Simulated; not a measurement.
Run this with the program's Python interface and show what comes out.

Script `alh3se_cas.py`:
```python
'''Static correlation in AlH3Se: natural occupations of an active space.'''

from dataclasses import dataclass
import warnings

import dft


@dataclass(frozen=True)
class RunConfig:
    basis: str = 'def2-SVP'


settings = RunConfig()

GEOMETRY = '''
Al   -0.51010   -0.50430    0.05010
Se    0.45800    1.71260    0.02360
H    -0.76950   -1.24720    1.40130
H    -0.97820   -1.10760   -1.33380
H     1.84960    1.07280   -0.18270
'''

warnings.simplefilter('ignore', dft.DeckWarning)

system = dft.Crystal.molecule()
for line in GEOMETRY.strip().splitlines():
    symbol, *xyz = line.split()
    system = system.atom(symbol, [float(v) for v in xyz])

base = (
    system.calculation()
    .basis(gaussian=settings.basis)  # atom-centred Gaussian functions
    .correlation(active_electrons=4, active_orbitals=5)
)
for method in [None, 'sc_nevpt2', 'fic_mrcisd_q']:
    report = (base if method is None else base.correlation(method)).run(threads=1, pin='off').report
    space = report['configurations']
    state = space['states'][0]
    print(method or 'casscf', f'total {report["free_energy_ev"] / 27.211386246:.6f} Ha, active-space state {state["energy"]["hartree"]:.6f} Ha, mean field {report["reference_energy_ev"] / 27.211386246:.6f} Ha')
    print('  determinants', state['n_determinants'], ' natural occupations', [round(n, 3) for n in space['natural_occupations']])
```

```console
$ python alh3se_cas.py
casscf total -2643.188370 Ha, active-space state -2643.188370 Ha, mean field -2643.150720 Ha
  determinants 100  natural occupations [1.972, 1.965, 0.035, 0.02, 0.008]
sc_nevpt2 total -2643.456972 Ha, active-space state -2643.188366 Ha, mean field -2643.150720 Ha
  determinants 100  natural occupations [1.972, 1.965, 0.035, 0.02, 0.008]
RunWarning: the results are in doubt because another end's mean lies 0.065 eV lower, and its corrected mean 0.001 eV higher
fic_mrcisd_q total -2643.480927 Ha, active-space state -2643.185983 Ha, mean field -2643.150720 Ha
  determinants 100  natural occupations [1.975, 1.97, 0.024, 0.018, 0.012]
```
(Warnings from the package without file and line.)

Total energies depend on the basis set; only differences at equal settings carry meaning. The geometry is a force-field or estimated start, not a minimum of this method, and the basis set is short of its limit. The active space starts as a window about the frontier orbitals and is then optimised, not chosen by chemistry. The script silences the warnings on its input, which a real study should read. The whole script took 15 s on 1 thread of Arm Neoverse V2, on a shared host, peak memory 0.22 GiB.

(Lines on the test bed's own set-up are left out of the output.)
